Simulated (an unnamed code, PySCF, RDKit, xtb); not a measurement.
# Solving AgNH2S, step by step, part 2 of 2

Only the formula AgNH2S is given. Aim: find the structure of lowest free energy at 298.15 K, then its properties.

xtb, the unnamed code and PySCF; isolated molecules.

## (13) Frequencies after a tight-binding relaxation (GFN2-xTB)

Contents of start.xyz:

```xyz
5
c355a
Ag    -0.522827    -1.459431    -4.029259
N      0.566536    -0.707593    -1.119656
S     -0.890967    -0.365467    -1.977125
H      0.366134    -1.228455    -0.268939
H      1.052068     0.154642    -0.883036
```

Run with:

```
$ xtb start.xyz --gfn 2 --ohess tight
```

Standard output, cut to the lines that bear on the results:

```text
* xtb version 6.7.1
[...]
          :  # basis functions                  26          :
[...]
          :  # electrons                        24          :
[...]
          :  Hamiltonian                  GFN2-xTB          :
[...]
          :  net charge                          0          :
          :  unpaired electrons                  0          :
[...]
   *** convergence criteria satisfied after 12 iterations ***
[...]
   *** GEOMETRY OPTIMIZATION CONVERGED AFTER 6 ITERATIONS ***
[...]
   *** convergence criteria satisfied after 3 iterations ***
[...]
         ::                     SUMMARY                     ::
         :::::::::::::::::::::::::::::::::::::::::::::::::::::
         :: total energy             -11.058760344928 Eh    ::
         :: gradient norm              0.000159920398 Eh/a0 ::
         :: HOMO-LUMO gap              3.335734931190 eV    ::
         ::.................................................::
         :: SCC energy               -11.104383832424 Eh    ::
         :: -> isotropic ES            0.016054284917 Eh    ::
         :: -> anisotropic ES         -0.000503501160 Eh    ::
         :: -> anisotropic XC          0.003574255434 Eh    ::
         :: -> dispersion             -0.002844432109 Eh    ::
         :: repulsion energy           0.045623487497 Eh    ::
         :: add. restraining           0.000000000000 Eh    ::
         :: total charge               0.000000000000 e     ::
         :::::::::::::::::::::::::::::::::::::::::::::::::::::
[...]
        12        2.0000           -0.3536768              -9.6240 (HOMO)
        13                         -0.2310907              -6.2883 (LUMO)
[...]
     #   Z          covCN         q      C6AA      α(0)
     1  47 Ag       0.878     0.215   253.322    33.028
     2   7 N        2.634    -0.279    27.210     7.747
     3  16 S        1.786    -0.269   152.612    20.793
     4   1 H        0.862     0.166     1.294     1.782
     5   1 H        0.862     0.166     1.294     1.782
[...]
          | TOTAL ENERGY              -11.058760344928 Eh   |
          | TOTAL ENTHALPY            -11.026822842810 Eh   |
          | TOTAL FREE ENERGY         -11.061846443427 Eh   |
          | GRADIENT NORM               0.000159902200 Eh/α |
[...]
```

## (14) Electronic excitations (TD-PBE0/def2-SVPD)

An in-house driver calls PySCF's response routines at TD-PBE0/def2-SVPD; it has no typed input.

Standard output:

```text
coarse grid: 24592 points
cycle   1  E = -598.8544872511  dE = -1.049e+01  |g| = 2.240e+00  |ddm| = 6.778e+00
cycle   2  E = -559.7491295110  dE =  3.911e+01  |g| = 7.106e+00  |ddm| = 1.571e+01
cycle   3  E = -600.5986364672  dE = -4.085e+01  |g| = 5.838e-01  |ddm| = 1.447e+01
cycle   4  E = -600.6025829679  dE = -3.947e-03  |g| = 7.037e-01  |ddm| = 2.270e+00
cycle   5  E = -600.7261816114  dE = -1.236e-01  |g| = 9.233e-02  |ddm| = 9.326e-01
cycle   6  E = -600.7285750950  dE = -2.393e-03  |g| = 3.234e-02  |ddm| = 1.365e-01
cycle   7  E = -600.7287693637  dE = -1.943e-04  |g| = 1.489e-02  |ddm| = 5.733e-02
cycle   8  E = -600.7288417713  dE = -7.241e-05  |g| = 5.237e-03  |ddm| = 3.826e-02
cycle   9  E = -600.7288503011  dE = -8.530e-06  |g| = 1.359e-03  |ddm| = 1.131e-02
final grid: 47928 points
cycle  10  E = -600.7288033744  dE =  1.950e-07  |g| = 1.562e-03  |ddm| = 4.464e-03
cycle  11  E = -600.7288022918  dE =  1.083e-06  |g| = 2.426e-03  |ddm| = 6.795e-03
cycle  12  E = -600.7288040153  dE = -1.723e-06  |g| = 3.282e-04  |ddm| = 4.612e-03
cycle  13  E = -600.7288040433  dE = -2.803e-08  |g| = 3.895e-05  |ddm| = 5.163e-04
cycle  14  E = -600.7288040436  dE = -3.240e-10  |g| = 1.333e-05  |ddm| = 6.423e-05
converged SCF energy = -600.7288040436

Static polarisability (au): isotropic 72.027, principal 51.952 54.105 110.023

Singlet excitations
state   eV       nm        f      main configurations
  1   2.4047    515.6   0.00680   H-1->L 0.99
  2   2.7402    452.5   0.16679   H->L 0.96
  3   4.3041    288.1   0.02112   H->L+1 0.96
  4   4.5450    272.8   0.00000   H-1->L+1 0.98
  5   4.8939    253.3   0.00917   H-2->L 0.89
  6   5.1094    242.7   0.08096   H->L+2 0.85, H-4->L 0.09
  7   5.1246    241.9   0.00853   H-4->L 0.90, H->L+2 0.09
  8   5.1350    241.4   0.00063   H-3->L 0.67, H-5->L 0.28

Triplet excitations (Tamm-Dancoff, eV): 1.6179 2.0675 3.8099
```

The roots found:

```
excited state  energy (eV)  strength
            1        2.405    0.0068
            2        2.740    0.1668
            3        4.304    0.0211
            4        4.545    0.0000
            5        4.894    0.0092
            6        5.109    0.0810
            7        5.125    0.0085
            8        5.135    0.0006
```

## (15) The cation at the same geometry (PBE0/def2-TZVPD)

Contents of input.yaml:

```yaml
crystal:
  periodic: [false, false, false]
  atoms:
    - symbol: Ag
      position_ang: [-0.522827, -1.459431, -4.029259]
    - symbol: N
      position_ang: [0.566536, -0.707593, -1.119656]
    - symbol: S
      position_ang: [-0.890967, -0.365467, -1.977125]
    - symbol: H
      position_ang: [0.366134, -1.228455, -0.268939]
    - symbol: H
      position_ang: [1.052068, 0.154642, -0.883036]
basis:
  gaussian: {orbitals: def2-TZVPD}
total_charge: 1
magnetization: {spin_polarized: true, initial_magnetization: 1}
hamiltonian: {xc: {name: PBE0}}
```

Run with:

```
$ dft run input.yaml --threads 1 --pin off --max-ram 2610MiB --events-out events.jsonl --progress --plain --runs-dir runs
```

Standard output:

```text
Warning: RAYON_NUM_THREADS=1 ignored (pool sized by the plan → 1); use --threads N
Functional definition: PBE0
  name "PBE0"
  parameter a = 0.25
  parameter kappa = 0.804
  parameter beta = 0.06672455060314922
  exchange = (1 - a)*pbe_x(kappa = kappa, mu = beta*pi^2/3) + a*exact_x
  correlation = pbe_c(beta = beta)
982 factors; their error is unknown
mean field evaluation 1: about -16331.6247 eV, gradient 6.4e1 eV
mean field evaluation 2: about -16285.1406 eV, gradient 1.1e2 eV
mean field evaluation 4: about -16344.5872 eV, gradient 9.5e0 eV
mean field evaluation 8: about -16344.8197 eV, gradient 1.7e-1 eV
mean field evaluation 16: about -16344.8740 eV, gradient 3.7e-3 eV
mean field evaluation 32: about -16345.2199 eV, gradient 7.4e-5 eV
mean field -16345.21987667 eV, -600.6757512798 hartree, gradient 8.2e-6 eV, S^2 0.758432; 2 other end points of the search recorded, 0 dependent functions left out
reference -16345.21990949 eV, -600.6757524856 hartree; 22, 21 occupied and 119, 120 virtual orbitals, 982 factors
Total energy: -16345.21990949 eV, -600.6757524856 hartree
```

Run time: 61 s. Hardware: 1 thread of AMD EPYC (Zen 3), shared host; peak memory 0.48 GiB.

Difference from the parent: 7.76 eV.

## (16) The anion at the same geometry (PBE0/def2-TZVPD)

Contents of input.yaml:

```yaml
basis:
  gaussian:
    orbitals: def2-TZVPD
crystal:
  periodic: [false, false, false]
  atoms:
    - {symbol: Ag, position_ang: [-0.522827, -1.459431, -4.029259]}
    - {symbol: "N", position_ang: [0.566536, -0.707593, -1.119656]}
    - {symbol: S, position_ang: [-0.890967, -0.365467, -1.977125]}
    - {symbol: H, position_ang: [0.366134, -1.228455, -0.268939]}
    - {symbol: H, position_ang: [1.052068, 0.154642, -0.883036]}
total_charge: -1
magnetization:
  spin_polarized: true
  initial_magnetization: 1
hamiltonian:
  xc: pbe0
scf:
  lower_state_search: off
```

Run with:

```
$ dft run input.yaml --threads 1 --pin off --max-ram 2610MiB --events-out events.jsonl --progress --plain --runs-dir runs
```

Standard output, cut to the lines that bear on the results:

```text
Warning: RAYON_NUM_THREADS=1 ignored (pool sized by the plan → 1); use --threads N
Functional definition: PBE0
  name "PBE0"
[...]
982 factors; their error is unknown
[...]
mean field -16353.85454112 eV, -600.9930693455 hartree, gradient 8.7e-6 eV, S^2 0.753373; 0 other end points of the search recorded, 0 dependent functions left out
reference -16353.85457758 eV, -600.9930706854 hartree; 23, 22 occupied and 118, 119 virtual orbitals, 982 factors
Total energy: -16353.85457758 eV, -600.9930706854 hartree
Checks for a lower state left out: stability, starts, cluster_reference, orbital_swaps, neighbouring_geometries, increment
```

It took 13 s on 1 thread of AMD EPYC (Zen 3), shared host; peak memory 0.38 GiB.

Parent less the species with the added electron: 0.88 eV.

## (17) The triplet at the same geometry (PBE0/def2-TZVPD)

Contents of input.yaml:

```yaml
basis:
  gaussian:
    orbitals: def2-TZVPD
crystal:
  periodic: [false, false, false]
  atoms:
    - symbol: Ag
      position_ang: [-0.522827, -1.459431, -4.029259]
    - symbol: "N"
      position_ang: [0.566536, -0.707593, -1.119656]
    - symbol: S
      position_ang: [-0.890967, -0.365467, -1.977125]
    - symbol: H
      position_ang: [0.366134, -1.228455, -0.268939]
    - symbol: H
      position_ang: [1.052068, 0.154642, -0.883036]
magnetization:
  spin_polarized: true
  initial_magnetization: 2
hamiltonian:
  xc: pbe0
```

Run with:

```
$ dft run input.yaml --threads 1 --pin off --max-ram 2610MiB --events-out events.jsonl --progress --plain --runs-dir runs
```

Standard output:

```text
Warning: RAYON_NUM_THREADS=1 ignored (pool sized by the plan → 1); use --threads N
Functional definition: PBE0
  name "PBE0"
  parameter a = 0.25
  parameter kappa = 0.804
  parameter beta = 0.06672455060314922
  exchange = (1 - a)*pbe_x(kappa = kappa, mu = beta*pi^2/3) + a*exact_x
  correlation = pbe_c(beta = beta)
982 factors; their error is unknown
mean field evaluation 1: about -16344.5780 eV, gradient 4.1e1 eV
mean field evaluation 2: about -16324.1924 eV, gradient 8.0e1 eV
mean field evaluation 4: about -16350.6000 eV, gradient 3.6e0 eV
mean field evaluation 8: about -16350.6579 eV, gradient 1.7e-1 eV
mean field evaluation 16: about -16350.7116 eV, gradient 3.9e-3 eV
mean field evaluation 32: about -16350.8040 eV, gradient 4.9e0 eV
mean field -16351.17458396 eV, -600.8945827363 hartree, gradient 2.0e-5 eV, S^2 2.006904; 2 other end points of the search recorded, 0 dependent functions left out
reference -16351.17462427 eV, -600.8945842178 hartree; 23, 21 occupied and 118, 120 virtual orbitals, 982 factors
Total energy: -16351.17462427 eV, -600.8945842178 hartree
```

Wall time 46 s (1 thread of AMD EPYC (Zen 3), shared host); peak memory 0.38 GiB.

It lies 1.80 eV above the singlet.

## (18) Stability of the closed-shell solution (PBE0/def2-SVP)

Contents of input.xyz:

```xyz
5
AgH2NS
Ag    -0.522827    -1.459431    -4.029259
N      0.566536    -0.707593    -1.119656
S     -0.890967    -0.365467    -1.977125
H      0.366134    -1.228455    -0.268939
H      1.052068     0.154642    -0.883036
```

Contents of calc.py:

```python
# N[S][Ag]
from pyscf import gto, dft

system = gto.Mole()
system.atom = 'input.xyz'
system.charge = 0
system.basis = 'def2-svp'
system.ecp = {'Ag': 'def2-svp'}
system.verbose = 3
system.max_memory = 1860
system.build()

mf = dft.RKS(system, xc='pbe0')
mf = mf.density_fit(auxbasis='def2-universal-jkfit')
mf.grids.level = 3
mf.max_cycle = 100
mf.kernel()
if not mf.converged:
    mf = mf.newton().run(mf.mo_coeff, mf.mo_occ)

etot = mf.e_tot
print(f'total energy: {etot:.8f} hartree')
mo_i, mo_e, stable_i, stable_e = mf.stability(internal=True, external=True, return_status=True)
print('stable: internal', stable_i, 'external', stable_e)
```

Run with:

```
$ OMP_NUM_THREADS=1 python calc.py
```

Standard output:

```text
converged SCF energy = -600.71602779304
total energy: -600.71602779 hartree
<class 'pyscf.df.df_jk.DFRKS'> wavefunction is stable in the internal stability analysis
<class 'pyscf.df.df_jk.DFRKS'> wavefunction is stable in the real -> complex stability analysis
<class 'pyscf.df.df_jk.DFRKS'> wavefunction is stable in the RHF/RKS -> UHF/UKS stability analysis
stable: internal True external True
```

## (19) Outcome

The summary covers parts 1 to 2.

| quantity | value |
| --- | --- |
| lowest structure found | N[S][Ag], singlet, Cs |
| next finalist | N[S][Ag], singlet, 0.5 kcal/mol higher in G |
| share at equilibrium, among the finalists | 69.8 % |
| funnel | 13 starts, 10 minima at GFN2-xTB, 9 screening runs, 3 relaxed, 3 ranked |
| harmonic wavenumbers, lowest and highest (PBE0-D3(BJ)/def2-SVP) | 155 and 3646 cm⁻¹ |
| rotational constants, same geometry | 0.6209, 0.07394, 0.0668 cm⁻¹ |
| dipole moment (PBE0/def2-TZVPD) | 2.45 D |
| HOMO energy (PBE0/def2-TZVPD) | -5.81 eV |
| LUMO energy (PBE0/def2-TZVPD) | -2.49 eV |
| HOMO–LUMO gap (PBE0/def2-TZVPD) | 3.32 eV |
| lowest excitation (TD-PBE0/def2-SVPD) | 2.40 eV (f = 0.007) |
| strongest of the states computed, same level | 2.74 eV (f = 0.167) |
| lowest triplet excitation, same level, Tamm-Dancoff | 1.62 eV |
| vertical ionisation energy | 7.76 eV |
| vertical electron affinity | 0.88 eV |
| vertical triplet less singlet | +1.80 eV |

What this shows: The search ends on `N[S][Ag]`. The next finalist is drawn with the same bonds. At 0.5 kcal/mol the two aren't resolved. GFN2-xTB, HF/STO-3G, r2SCAN-D4/def2-SVP, PBE0-D3(BJ)/def2-SVP, HF/def2-TZVPP and MP2/def2-TZVPP already put its bonding pattern lowest among the structures in one piece. A large T1 diagnostic among the finalists warns that one reference determinant may not suffice. It concerns: the winner; the finalist N[S][Ag] (singlet); the finalist S[NH][Ag] (singlet). Spin-orbit coupling, which matters for elements this heavy, is left out. Lowest found is not proven lowest: the search is finite, and each finalist counts with one conformer. The lowest isomer need not be the one that is made and kept in a bottle, which depends on barriers.
